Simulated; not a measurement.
# Cl₂H₂O₂Sn: two torsions

A grid of calculations on Cl₂H₂O₂Sn, SMILES [OH][Sn]([OH])([Cl])[Cl], to see where the energy is lowest and how it rises around there.

The runs use an electronic-structure code; RKS PBE-D4/def2-SVP.

## 1. The system as given

7 atoms, charge 0, spin multiplicity 1.

Atoms are counted from 1 here; the program's logs count them from 0.

Bond lengths: O1–Sn2 1.992 Å, O1–H6 0.980 Å, Sn2–O3 1.984 Å, Sn2–Cl4 2.344 Å, Sn2–Cl5 2.360 Å, O3–H7 0.979 Å. Angles: Sn2–O1–H6 109.5°, O1–Sn2–O3 108.2°, O1–Sn2–Cl4 111.9°, O1–Sn2–Cl5 109.1°, O3–Sn2–Cl4 106.6°, O3–Sn2–Cl5 111.9°, Cl4–Sn2–Cl5 109.3°, Sn2–O3–H7 108.9°.

As a file:

```
O    -1.18538    0.11387    1.28992
Sn   -0.01776   -0.01348   -0.31864
O     1.40173   -1.34918    0.05207
Cl   -1.19390   -0.78974   -2.19196
Cl    0.88167    2.11707   -0.79143
H    -1.82464    0.84709    1.17274
H     1.99949   -0.99373    0.74150
```

This geometry comes from a loose relaxation at PBE in a small basis, which is not shown.

## 2. Relaxing the molecule

File input.yaml:

```yaml
crystal:
  periodic: [false, false, false]
  atoms:
    - { symbol: O, position_ang: [-1.185383, 0.113866, 1.289918] }
    - { symbol: Sn, position_ang: [-0.017763, -0.013484, -0.31864] }
    - { symbol: O, position_ang: [1.401725, -1.349183, 0.05207] }
    - { symbol: Cl, position_ang: [-1.193899, -0.789736, -2.191957] }
    - { symbol: Cl, position_ang: [0.881673, 2.117075, -0.791433] }
    - { symbol: H, position_ang: [-1.824639, 0.847091, 1.172738] }
    - { symbol: H, position_ang: [1.999486, -0.993729, 0.741504] }
basis:
  gaussian: { orbitals: def2-SVP }
hamiltonian:
  xc: pbe
  dispersion: d4
output:
  forces: true
relax:
  f_tol: 0.003
  max_steps: 120
```

Run with:

```bash
$ dft run input.yaml --threads 1 --pin off --max-ram 2560MiB --backend cpu --events-out ev --progress --plain --runs-dir out
```

The log of the run:

```text
Warning: RAYON_NUM_THREADS=1 ignored (pool sized by the plan → 1); use --threads N
The last accepted step is kept in <dir> (removed where the run ends without a failure and the disk answers)
Engine: dft, aarch64-unknown-linux-gnu
Functional definition: PBE
  parameter kappa = 0.804
  parameter beta = 0.06672455060314922
  exchange = pbe_x(kappa = kappa, mu = beta*pi^2/3)
  correlation = pbe_c(beta = beta)
1083 factors; their error is unknown
mean field evaluation 1: about -34968.5768 eV, gradient 8.0e1 eV
mean field evaluation 2: about -34825.8148 eV, gradient 2.3e2 eV
mean field evaluation 4: about -34979.2617 eV, gradient 2.2e1 eV
mean field evaluation 8: about -34980.6520 eV, gradient 1.1e-1 eV
mean field evaluation 16: about -34980.6181 eV, gradient 3.8e-4 eV
mean field -34980.61809462 eV, -1285.5140042627 hartree, gradient 6.2e-5 eV, S^2 0.000000; 0 other end points of the search recorded, 0 dependent functions left out
the calculation of the forces begins
reference -34980.61813245 eV, -1285.5140056528 hartree; 37, 37 occupied and 63, 63 virtual orbitals, 1083 factors
relax step   1: F+E_penalty+E_count = -34980.82180540 eV  Δ(F+E_penalty+E_count) = +0.000e0 eV  max|allowed force component| = 2.876e-2 eV/Å  Δτ_max = 0.0000 Å  (27 SCF iters, accepted)
these checks for a lower state are left out or cut short: starts, cluster_reference, orbital_swaps, neighbouring_geometries, increment
1083 factors; their error is unknown
mean field -34980.61818178 eV, -1285.5140074658 hartree, gradient 5.9e-5 eV, S^2 0.000000; 0 other end points of the search recorded, 0 dependent functions left out
the calculation of the forces begins
reference -34980.61821960 eV, -1285.5140088555 hartree; 37, 37 occupied and 63, 63 virtual orbitals, 1083 factors
relax step   2: F+E_penalty+E_count = -34980.82186643 eV  Δ(F+E_penalty+E_count) = -6.104e-5 eV  max|allowed force component| = 1.010e-2 eV/Å  Δτ_max = 0.0071 Å  (27 SCF iters, accepted)
these checks for a lower state are left out or cut short: starts, cluster_reference, orbital_swaps, neighbouring_geometries, increment
1083 factors; their error is unknown
mean field -34980.61829105 eV, -1285.5140114814 hartree, gradient 5.9e-5 eV, S^2 0.000000; 0 other end points of the search recorded, 0 dependent functions left out
the calculation of the forces begins
reference -34980.61832884 eV, -1285.5140128703 hartree; 37, 37 occupied and 63, 63 virtual orbitals, 1083 factors
relax step   3: F+E_penalty+E_count = -34980.82195553 eV  Δ(F+E_penalty+E_count) = -8.909e-5 eV  max|allowed force component| = 1.358e-2 eV/Å  Δτ_max = 0.0198 Å  (26 SCF iters, accepted)
these checks for a lower state are left out or cut short: starts, cluster_reference, orbital_swaps, neighbouring_geometries, increment
1083 factors; their error is unknown
mean field evaluation 32: about -34980.6184 eV, gradient 1.4e-5 eV
mean field -34980.61836652 eV, -1285.5140142549 hartree, gradient 6.4e-5 eV, S^2 0.000000; 0 other end points of the search recorded, 0 dependent functions left out
the calculation of the forces begins
reference -34980.61840431 eV, -1285.5140156436 hartree; 37, 37 occupied and 63, 63 virtual orbitals, 1083 factors
relax step   4: F+E_penalty+E_count = -34980.82200078 eV  Δ(F+E_penalty+E_count) = -4.525e-5 eV  max|allowed force component| = 5.975e-2 eV/Å  Δτ_max = 0.0423 Å  (26 SCF iters, accepted)
these checks for a lower state are left out or cut short: starts, cluster_reference, orbital_swaps, neighbouring_geometries, increment
1083 factors; their error is unknown
mean field -34980.61843105 eV, -1285.5140166265 hartree, gradient 6.0e-5 eV, S^2 0.000000; 0 other end points of the search recorded, 0 dependent functions left out
the calculation of the forces begins
reference -34980.61846884 eV, -1285.5140180152 hartree; 37, 37 occupied and 63, 63 virtual orbitals, 1083 factors
relax step   5: F+E_penalty+E_count = -34980.82210491 eV  Δ(F+E_penalty+E_count) = -1.041e-4 eV  max|allowed force component| = 2.057e-2 eV/Å  Δτ_max = 0.0055 Å  (27 SCF iters, accepted)
these checks for a lower state are left out or cut short: starts, cluster_reference, orbital_swaps, neighbouring_geometries, increment
1083 factors; their error is unknown
mean field -34980.61857038 eV, -1285.5140217465 hartree, gradient 6.1e-5 eV, S^2 0.000000; 0 other end points of the search recorded, 0 dependent functions left out
the calculation of the forces begins
reference -34980.61860816 eV, -1285.5140231349 hartree; 37, 37 occupied and 63, 63 virtual orbitals, 1083 factors
relax step   6: F+E_penalty+E_count = -34980.82226690 eV  Δ(F+E_penalty+E_count) = -1.620e-4 eV  max|allowed force component| = 5.684e-3 eV/Å  Δτ_max = 0.0275 Å  (26 SCF iters, accepted)
these checks for a lower state are left out or cut short: starts, cluster_reference, orbital_swaps, neighbouring_geometries, increment
1083 factors; their error is unknown
mean field -34980.57725412 eV, -1285.5125034020 hartree, gradient 5.6e-5 eV, S^2 0.000000; 0 other end points of the search recorded, 0 dependent functions left out
the calculation of the forces begins
reference -34980.57729197 eV, -1285.5125047928 hartree; 37, 37 occupied and 63, 63 virtual orbitals, 1083 factors
relax step   7: F+E_penalty+E_count = -34980.78106429 eV  Δ(F+E_penalty+E_count) = +4.120e-2 eV  max|allowed force component| = 1.671e0 eV/Å  Δτ_max = 0.1958 Å  (32 SCF iters, rejected (line search))
these checks for a lower state are left out or cut short: starts, cluster_reference, orbital_swaps, neighbouring_geometries, increment
1083 factors; their error is unknown
mean field -34980.61871462 eV, -1285.5140270471 hartree, gradient 6.2e-5 eV, S^2 0.000000; 0 other end points of the search recorded, 0 dependent functions left out
the calculation of the forces begins
reference -34980.61875239 eV, -1285.5140284354 hartree; 37, 37 occupied and 63, 63 virtual orbitals, 1083 factors
relax step   8: F+E_penalty+E_count = -34980.82241672 eV  Δ(F+E_penalty+E_count) = -1.498e-4 eV  max|allowed force component| = 3.763e-3 eV/Å  Δτ_max = 0.0274 Å  (26 SCF iters, accepted)
these checks for a lower state are left out or cut short: starts, cluster_reference, orbital_swaps, neighbouring_geometries, increment
1083 factors; their error is unknown
mean field -34980.61589444 eV, -1285.5139234074 hartree, gradient 1.8e-5 eV, S^2 0.000000; 0 other end points of the search recorded, 0 dependent functions left out
the calculation of the forces begins
reference -34980.61593221 eV, -1285.5139247956 hartree; 37, 37 occupied and 63, 63 virtual orbitals, 1083 factors
relax step   9: F+E_penalty+E_count = -34980.81960248 eV  Δ(F+E_penalty+E_count) = +2.814e-3 eV  max|allowed force component| = 4.689e-1 eV/Å  Δτ_max = 0.0981 Å  (29 SCF iters, rejected (line search))
these checks for a lower state are left out or cut short: starts, cluster_reference, orbital_swaps, neighbouring_geometries, increment
1083 factors; their error is unknown
mean field evaluation 64: about -34980.6188 eV, gradient 5.1e-2 eV
mean field -34980.61883930 eV, -1285.5140316293 hartree, gradient 6.3e-5 eV, S^2 0.000000; 0 other end points of the search recorded, 0 dependent functions left out
the calculation of the forces begins
reference -34980.61887708 eV, -1285.5140330175 hartree; 37, 37 occupied and 63, 63 virtual orbitals, 1083 factors
relax step  10: F+E_penalty+E_count = -34980.82254642 eV  Δ(F+E_penalty+E_count) = -1.297e-4 eV  max|allowed force component| = 3.736e-2 eV/Å  Δτ_max = 0.0294 Å  (26 SCF iters, accepted)
these checks for a lower state are left out or cut short: starts, cluster_reference, orbital_swaps, neighbouring_geometries, increment
1083 factors; their error is unknown
mean field -34980.61871939 eV, -1285.5140272225 hartree, gradient 6.6e-5 eV, S^2 0.000000; 0 other end points of the search recorded, 0 dependent functions left out
the calculation of the forces begins
reference -34980.61875714 eV, -1285.5140286100 hartree; 37, 37 occupied and 63, 63 virtual orbitals, 1083 factors
relax step  11: F+E_penalty+E_count = -34980.82238421 eV  Δ(F+E_penalty+E_count) = +1.622e-4 eV  max|allowed force component| = 1.511e-1 eV/Å  Δτ_max = 0.0430 Å  (26 SCF iters, rejected (line search))
these checks for a lower state are left out or cut short: starts, cluster_reference, orbital_swaps, neighbouring_geometries, increment
1083 factors; their error is unknown
mean field -34980.61893693 eV, -1285.5140352171 hartree, gradient 6.2e-5 eV, S^2 0.000000; 0 other end points of the search recorded, 0 dependent functions left out
the calculation of the forces begins
reference -34980.61897470 eV, -1285.5140366052 hartree; 37, 37 occupied and 63, 63 virtual orbitals, 1083 factors
relax step  12: F+E_penalty+E_count = -34980.82264779 eV  Δ(F+E_penalty+E_count) = -1.014e-4 eV  max|allowed force component| = 3.772e-2 eV/Å  Δτ_max = 0.0212 Å  (26 SCF iters, accepted)
these checks for a lower state are left out or cut short: starts, cluster_reference, orbital_swaps, neighbouring_geometries, increment
1083 factors; their error is unknown
mean field -34980.61905054 eV, -1285.5140393923 hartree, gradient 6.2e-5 eV, S^2 0.000000; 0 other end points of the search recorded, 0 dependent functions left out
the calculation of the forces begins
reference -34980.61908828 eV, -1285.5140407792 hartree; 37, 37 occupied and 63, 63 virtual orbitals, 1083 factors
relax step  13: F+E_penalty+E_count = -34980.82271006 eV  Δ(F+E_penalty+E_count) = -6.227e-5 eV  max|allowed force component| = 4.017e-2 eV/Å  Δτ_max = 0.0238 Å  (26 SCF iters, accepted)
these checks for a lower state are left out or cut short: starts, cluster_reference, orbital_swaps, neighbouring_geometries, increment
1083 factors; their error is unknown
mean field -34980.61907599 eV, -1285.5140403273 hartree, gradient 6.1e-5 eV, S^2 0.000000; 0 other end points of the search recorded, 0 dependent functions left out
the calculation of the forces begins
reference -34980.61911372 eV, -1285.5140417140 hartree; 37, 37 occupied and 63, 63 virtual orbitals, 1083 factors
relax step  14: F+E_penalty+E_count = -34980.82277450 eV  Δ(F+E_penalty+E_count) = -6.444e-5 eV  max|allowed force component| = 9.184e-2 eV/Å  Δτ_max = 0.0295 Å  (26 SCF iters, accepted)
these checks for a lower state are left out or cut short: starts, cluster_reference, orbital_swaps, neighbouring_geometries, increment
1083 factors; their error is unknown
mean field -34980.61916244 eV, -1285.5140435045 hartree, gradient 2.6e-5 eV, S^2 0.000000; 0 other end points of the search recorded, 0 dependent functions left out
the calculation of the forces begins
reference -34980.61920017 eV, -1285.5140448910 hartree; 37, 37 occupied and 63, 63 virtual orbitals, 1083 factors
relax step  15: F+E_penalty+E_count = -34980.82286237 eV  Δ(F+E_penalty+E_count) = -8.786e-5 eV  max|allowed force component| = 5.156e-2 eV/Å  Δτ_max = 0.0037 Å  (23 SCF iters, accepted)
these checks for a lower state are left out or cut short: starts, cluster_reference, orbital_swaps, neighbouring_geometries, increment
1083 factors; their error is unknown
mean field evaluation 96: about -34980.6192 eV, gradient 7.9e-6 eV
mean field -34980.61920759 eV, -1285.5140451638 hartree, gradient 6.1e-5 eV, S^2 0.000000; 0 other end points of the search recorded, 0 dependent functions left out
the calculation of the forces begins
reference -34980.61924530 eV, -1285.5140465494 hartree; 37, 37 occupied and 63, 63 virtual orbitals, 1083 factors
relax step  16: F+E_penalty+E_count = -34980.82289285 eV  Δ(F+E_penalty+E_count) = -3.049e-5 eV  max|allowed force component| = 3.856e-2 eV/Å  Δτ_max = 0.0101 Å  (27 SCF iters, accepted)
these checks for a lower state are left out or cut short: starts, cluster_reference, orbital_swaps, neighbouring_geometries, increment
1083 factors; their error is unknown
mean field -34980.61929196 eV, -1285.5140482643 hartree, gradient 6.0e-5 eV, S^2 0.000000; 0 other end points of the search recorded, 0 dependent functions left out
the calculation of the forces begins
reference -34980.61932965 eV, -1285.5140496494 hartree; 37, 37 occupied and 63, 63 virtual orbitals, 1083 factors
relax step  17: F+E_penalty+E_count = -34980.82298906 eV  Δ(F+E_penalty+E_count) = -9.621e-5 eV  max|allowed force component| = 1.202e-3 eV/Å  Δτ_max = 0.0189 Å  (26 SCF iters, accepted)
these checks for a lower state are left out or cut short: starts, cluster_reference, orbital_swaps, neighbouring_geometries, increment
1083 factors; their error is unknown
mean field -34980.61926769 eV, -1285.5140473723 hartree, gradient 6.0e-5 eV, S^2 0.000000; 0 other end points of the search recorded, 0 dependent functions left out
the calculation of the forces begins
reference -34980.61930535 eV, -1285.5140487562 hartree; 37, 37 occupied and 63, 63 virtual orbitals, 1083 factors
relax step  18: F+E_penalty+E_count = -34980.82296575 eV  Δ(F+E_penalty+E_count) = +2.331e-5 eV  max|allowed force component| = 8.209e-2 eV/Å  Δτ_max = 0.0334 Å  (26 SCF iters, rejected (line search))
these checks for a lower state are left out or cut short: starts, cluster_reference, orbital_swaps, neighbouring_geometries, increment
1083 factors; their error is unknown
mean field -34980.61932639 eV, -1285.5140495294 hartree, gradient 5.9e-5 eV, S^2 0.000000; 0 other end points of the search recorded, 0 dependent functions left out
the calculation of the forces begins
reference -34980.61936406 eV, -1285.5140509138 hartree; 37, 37 occupied and 63, 63 virtual orbitals, 1083 factors
relax step  19: F+E_penalty+E_count = -34980.82302356 eV  Δ(F+E_penalty+E_count) = -3.450e-5 eV  max|allowed force component| = 1.669e-2 eV/Å  Δτ_max = 0.0167 Å  (26 SCF iters, accepted)
these checks for a lower state are left out or cut short: starts, cluster_reference, orbital_swaps, neighbouring_geometries, increment
1083 factors; their error is unknown
mean field -34980.61933991 eV, -1285.5140500265 hartree, gradient 5.9e-5 eV, S^2 0.000000; 0 other end points of the search recorded, 0 dependent functions left out
the calculation of the forces begins
reference -34980.61937757 eV, -1285.5140514101 hartree; 37, 37 occupied and 63, 63 virtual orbitals, 1083 factors
relax step  20: F+E_penalty+E_count = -34980.82303484 eV  Δ(F+E_penalty+E_count) = -1.127e-5 eV  max|allowed force component| = 4.327e-2 eV/Å  Δτ_max = 0.0190 Å  (26 SCF iters, accepted)
these checks for a lower state are left out or cut short: starts, cluster_reference, orbital_swaps, neighbouring_geometries, increment
1083 factors; their error is unknown
mean field -34980.61936640 eV, -1285.5140509997 hartree, gradient 5.9e-5 eV, S^2 0.000000; 0 other end points of the search recorded, 0 dependent functions left out
the calculation of the forces begins
reference -34980.61940404 eV, -1285.5140523831 hartree; 37, 37 occupied and 63, 63 virtual orbitals, 1083 factors
relax step  21: F+E_penalty+E_count = -34980.82306183 eV  Δ(F+E_penalty+E_count) = -2.700e-5 eV  max|allowed force component| = 1.533e-2 eV/Å  Δτ_max = 0.0062 Å  (27 SCF iters, accepted)
these checks for a lower state are left out or cut short: starts, cluster_reference, orbital_swaps, neighbouring_geometries, increment
1083 factors; their error is unknown
mean field -34980.61937858 eV, -1285.5140514475 hartree, gradient 5.9e-5 eV, S^2 0.000000; 0 other end points of the search recorded, 0 dependent functions left out
the calculation of the forces begins
reference -34980.61941621 eV, -1285.5140528302 hartree; 37, 37 occupied and 63, 63 virtual orbitals, 1083 factors
relax step  22: F+E_penalty+E_count = -34980.82305456 eV  Δ(F+E_penalty+E_count) = +7.273e-6 eV  max|allowed force component| = 6.550e-3 eV/Å  Δτ_max = 0.0099 Å  (27 SCF iters, rejected (line search))
these checks for a lower state are left out or cut short: starts, cluster_reference, orbital_swaps, neighbouring_geometries, increment
1083 factors; their error is unknown
mean field evaluation 128: about -34980.6529 eV, gradient 2.8e-1 eV
mean field -34980.61937520 eV, -1285.5140513233 hartree, gradient 5.9e-5 eV, S^2 0.000000; 0 other end points of the search recorded, 0 dependent functions left out
the calculation of the forces begins
reference -34980.61941284 eV, -1285.5140527064 hartree; 37, 37 occupied and 63, 63 virtual orbitals, 1083 factors
relax step  23: F+E_penalty+E_count = -34980.82307003 eV  Δ(F+E_penalty+E_count) = -8.194e-6 eV  max|allowed force component| = 1.660e-3 eV/Å  Δτ_max = 0.0048 Å  (27 SCF iters, accepted)
these checks for a lower state are left out or cut short: starts, cluster_reference, orbital_swaps, neighbouring_geometries, increment
1083 factors; their error is unknown
mean field -34980.61938809 eV, -1285.5140517970 hartree, gradient 5.9e-5 eV, S^2 0.000000; 0 other end points of the search recorded, 0 dependent functions left out
the calculation of the forces begins
reference -34980.61942572 eV, -1285.5140531797 hartree; 37, 37 occupied and 63, 63 virtual orbitals, 1083 factors
relax step  24: F+E_penalty+E_count = -34980.82307517 eV  Δ(F+E_penalty+E_count) = -5.143e-6 eV  max|allowed force component| = 3.377e-3 eV/Å  Δτ_max = 0.0104 Å  (26 SCF iters, accepted)
these checks for a lower state are left out or cut short: starts, cluster_reference, orbital_swaps, neighbouring_geometries, increment
1083 factors; their error is unknown
mean field -34980.61938873 eV, -1285.5140518203 hartree, gradient 5.9e-5 eV, S^2 0.000000; 0 other end points of the search recorded, 0 dependent functions left out
the calculation of the forces begins
reference -34980.61942634 eV, -1285.5140532027 hartree; 37, 37 occupied and 63, 63 virtual orbitals, 1083 factors
relax step  25: F+E_penalty+E_count = -34980.82307625 eV  Δ(F+E_penalty+E_count) = -1.075e-6 eV  max|allowed force component| = 1.195e-2 eV/Å  Δτ_max = 0.0095 Å  (27 SCF iters, accepted)
these checks for a lower state are left out or cut short: starts, cluster_reference, orbital_swaps, neighbouring_geometries, increment
1083 factors; their error is unknown
mean field -34980.61938926 eV, -1285.5140518401 hartree, gradient 1.7e-5 eV, S^2 0.000000; 0 other end points of the search recorded, 0 dependent functions left out
the calculation of the forces begins
reference -34980.61942688 eV, -1285.5140532225 hartree; 37, 37 occupied and 63, 63 virtual orbitals, 1083 factors
relax step  26: F+E_penalty+E_count = -34980.82307859 eV  Δ(F+E_penalty+E_count) = -2.348e-6 eV  max|allowed force component| = 1.581e-3 eV/Å  Δτ_max = 0.0025 Å  (23 SCF iters, accepted)
1083 factors; their error is unknown
mean field evaluation 160: about -34980.6585 eV, gradient 2.8e-2 eV
mean field -34980.61938926 eV, -1285.5140518401 hartree, gradient 1.6e-5 eV, S^2 0.000000; 1 other end points of the search recorded, 0 dependent functions left out
the calculation of the forces begins
reference -34980.61942688 eV, -1285.5140532225 hartree; 37, 37 occupied and 63, 63 virtual orbitals, 1083 factors
Total energy: -34980.82311621 eV, -1285.5215386673 hartree
Atom 0 at    -1.137013     0.071552     1.270537 Å, force    -0.000673     0.000889     0.000330 eV/Å
Atom 1 at    -0.004826     0.001900    -0.368505 Å, force     0.000010    -0.000058    -0.000386 eV/Å
Atom 2 at     1.481030    -1.266297    -0.016244 Å, force     0.000746     0.000354     0.001581 eV/Å
Atom 3 at    -1.150620    -0.823720    -2.238733 Å, force    -0.000082     0.000071    -0.000016 eV/Å
Atom 4 at     0.748010     2.184773    -0.852767 Å, force     0.000098    -0.000155     0.000035 eV/Å
Atom 5 at    -1.670557     0.892450     1.258700 Å, force     0.000536    -0.000908    -0.000026 eV/Å
Atom 6 at     1.795177    -1.128759     0.901212 Å, force    -0.000636    -0.000193    -0.001519 eV/Å
Dipole moment:    -0.056561     0.205550     0.372150 e Å
```

Run time: 82 s. Hardware: 1 thread of Arm Neoverse V2, shared host; peak memory 0.14 GiB.

Along the way: (the energy doesn't fall at every step)

| step | energy from step 1 (eV) | largest force component (eV/Å) |
| --- | --- | --- |
| 1 | 0.0000 | 0.0288 |
| 2 | -0.0001 | 0.0101 |
| 3 | -0.0002 | 0.0136 |
| 4 | -0.0002 | 0.0597 |
| 5 | -0.0003 | 0.0206 |
| 6 | -0.0005 | 0.0057 |
| 7 | 0.0407 | 1.6705 |
| 8 | -0.0006 | 0.0038 |
| 9 | 0.0022 | 0.4689 |
| 10 | -0.0007 | 0.0374 |
| 11 | -0.0006 | 0.1511 |
| 12 | -0.0008 | 0.0377 |
| 13 | -0.0009 | 0.0402 |
| 14 | -0.0010 | 0.0918 |
| 15 | -0.0011 | 0.0516 |
| 16 | -0.0011 | 0.0386 |
| 17 | -0.0012 | 0.0012 |
| 18 | -0.0012 | 0.0821 |
| 19 | -0.0012 | 0.0167 |
| 20 | -0.0012 | 0.0433 |
| 21 | -0.0013 | 0.0153 |
| 22 | -0.0013 | 0.0066 |
| 23 | -0.0013 | 0.0017 |
| 24 | -0.0013 | 0.0034 |
| 25 | -0.0013 | 0.0120 |
| 26 | -0.0013 | 0.0016 |

Distances of close pairs at the start and the end, largest changes first:

| bond | before (Å) | after (Å) | change (Å) |
| --- | --- | --- | --- |
| O1–Sn2 | 1.992 | 1.993 | +0.002 |
| Sn2–Cl5 | 2.360 | 2.359 | -0.001 |
| Sn2–O3 | 1.984 | 1.985 | +0.001 |
| O1–H6 | 0.980 | 0.979 | -0.001 |
| Sn2–Cl4 | 2.344 | 2.344 | -0.001 |
| O3–H7 | 0.979 | 0.979 | +0.000 |

## 3. The grid

First coordinate, dihedral O1–Sn2–O3–H7: 10 values from −180 to 144 °, periodic. Second coordinate, dihedral H6–O1–Sn2–O3: 10 values from −180 to 144 °, periodic.

Energies count from the relaxed molecule at the same level. Points are written as (first, second).

Below, 3 of the grid's runs; all are launched alike.

[end of part 1 of 2]
